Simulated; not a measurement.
# CsGeI3: the cost of one run

Program: the Python package of the program. Level of theory: DFT r2SCAN, plane waves, PAW. These are calculated values, not measurements.

## Step 1: Starting point

CsGeI3 R3m: It takes space group R3m (No. 160, trigonal). Conventional cell: a = 8.358 Å, b = 8.358 Å, c = 10.610 Å, α = 90.00°, β = 90.00°, γ = 120.00°. Cs (site symmetry 3m) is surrounded by 12 I at 4.18 to 4.31 Å. Ge (site symmetry 3m) is surrounded by 3 I at 2.75 Å. Around I (site symmetry m) lie 1 Ge at 2.75 Å.

Cs Im-3m: The structure is cubic, space group Im-3m (No. 229). The conventional cell has a = 6.067 Å, b = 6.067 Å, c = 6.067 Å, α = 90.00°, β = 90.00°, γ = 90.00°.

Ge Fd-3m: Symmetry: Fd-3m, No. 227, cubic system. Conventional cell: a = 5.658 Å, b = 5.658 Å, c = 5.658 Å, α = 90.00°, β = 90.00°, γ = 90.00°. Ge (site symmetry -43m) has 4 Ge at 2.45 Å as nearest neighbours.

I Cmce: Symmetry: Cmce, No. 64, orthorhombic system. The conventional cell has a = 7.270 Å, b = 4.790 Å, c = 9.793 Å, α = 90.00°, β = 90.00°, γ = 90.00°. I (site symmetry m) is surrounded by 1 I at 2.68 Å.

The script holds or builds the structure itself.

## Step 2: The script

The input, formation_csgei3.py:

```python
"""Is CsGeI3 bound against its elements, after relaxing atoms and volume at fixed cell shape."""

from collections import Counter
import warnings

import dft
import numpy as np


def compute(name, crystal):
    calc = (
        crystal.calculation()
        .functional("r2scan")
        .basis(620)
        .kpoints(spacing=0.27)
        .occupations("fermi_dirac", width=0.02)
        .stress()
    )
    calc = calc.relax(force_tolerance=0.02, fix_cell=["shape"])
    return calc.run(threads=1)


def counts(outcome):
    return Counter(site.symbol for site in outcome.lattice.sites)

def formation_energy(outcome, mu):
    n = counts(outcome)
    return (outcome.report["energy_sigma0_ev"] - sum(k * mu[element] for element, k in n.items())) / sum(n.values())


def volume_per_atom(outcome):
    return abs(np.linalg.det(outcome.lattice.cell_ang)) / len(outcome.lattice.sites)


def main() -> None:
    warnings.simplefilter("ignore", dft.DeckWarning)

    phases = {}
    csgei3 = (
        dft.Lattice.of([4.1791, 2.412805, 3.5366], [-4.1791, 2.412805, 3.5366], [0.0, -4.825609, 3.5366])
        .atom("Cs", [0.01, 0.01, 0.01])
        .atom("Ge", [0.53943, 0.53943, 0.53943])
        .atom("I", [0.50693, 0.99874, 0.50693])
        .atom("I", [0.50693, 0.50693, 0.99874])
        .atom("I", [0.99874, 0.50693, 0.50693])
    )
    phases["CsGeI3"] = csgei3
    cs = (
        dft.Lattice.bcc(6.067)
        .space_group(229)
        .atom("Cs", [0.0, 0.0, 0.0])
        .primitive()
    )
    phases["Cs"] = cs
    ge = (
        dft.Lattice.fcc(5.65782)
        .space_group(227, origin_choice=1)
        .atom("Ge", [0.0, 0.0, 0.5])
        .primitive()
    )
    phases["Ge"] = ge
    i = (
        dft.Lattice.from_parameters(7.27007, 4.79004, 9.79344, alpha=90, beta=90, gamma=90)
        .space_group(64, hermann_mauguin="Cmce")
        .atom("I", [0.5, 0.6493, 0.8844])
        .primitive()
    )
    phases["I"] = i

    done = {}
    for name, crystal in phases.items():
        done[name] = compute(name, crystal)
        print(f"{name}: {done[name].report['energy_sigma0_ev']:.4f} eV, {len(done[name].lattice.sites)} atoms")

    # energy of one atom in its reference phase
    references = {"Cs": "Cs", "Ge": "Ge", "I": "I"}
    mu = {element: done[name].report["energy_sigma0_ev"] / len(done[name].lattice.sites) for element, name in references.items()}

    target = done["CsGeI3"]
    heat = formation_energy(target, mu)
    n = counts(target)
    print("cell content:", dict(n), " volume", round(volume_per_atom(target), 3), "A^3/atom")
    print("formation energy", round(heat, 4), "eV/atom,", round(heat * sum(n.values()), 4), "eV per cell")
    print("bound against the elements" if heat < 0 else "unbound against the elements")


if __name__ == "__main__":
    main()
```

## Step 3: The calls as engine input

The engine receives this input (first run):

```yaml
crystal:
  lattice:
    - [4.1791, 2.412805, 3.5366]
    - [-4.1791, 2.412805, 3.5366]
    - [0.0, -4.825609, 3.5366]
  atoms:
    - { symbol: Cs, position: [0.01, 0.01, 0.01] }
    - { symbol: Ge, position: [0.53943, 0.53943, 0.53943] }
    - { symbol: I, position: [0.50693, 0.99874, 0.50693] }
    - { symbol: I, position: [0.50693, 0.50693, 0.99874] }
    - { symbol: I, position: [0.99874, 0.50693, 0.50693] }
basis:
  ecutwfc: 620.0
kpoints:
  mp_grid:
    kspacing: 0.27
hamiltonian:
  xc: r2scan
scf:
  occupations:
    method: fermi_dirac
    width: 0.02
relax:
  f_tol: 0.02
  cell:
    fix: [shape]
output:
  stress: true
```

## Step 4: Running it

Launch:

```sh
$ python formation_csgei3.py
```

Q: Estimate wall time and peak memory on 1 thread of Arm Neoverse N1, shared host.

About 10 min, with a peak of 1.2 GiB.
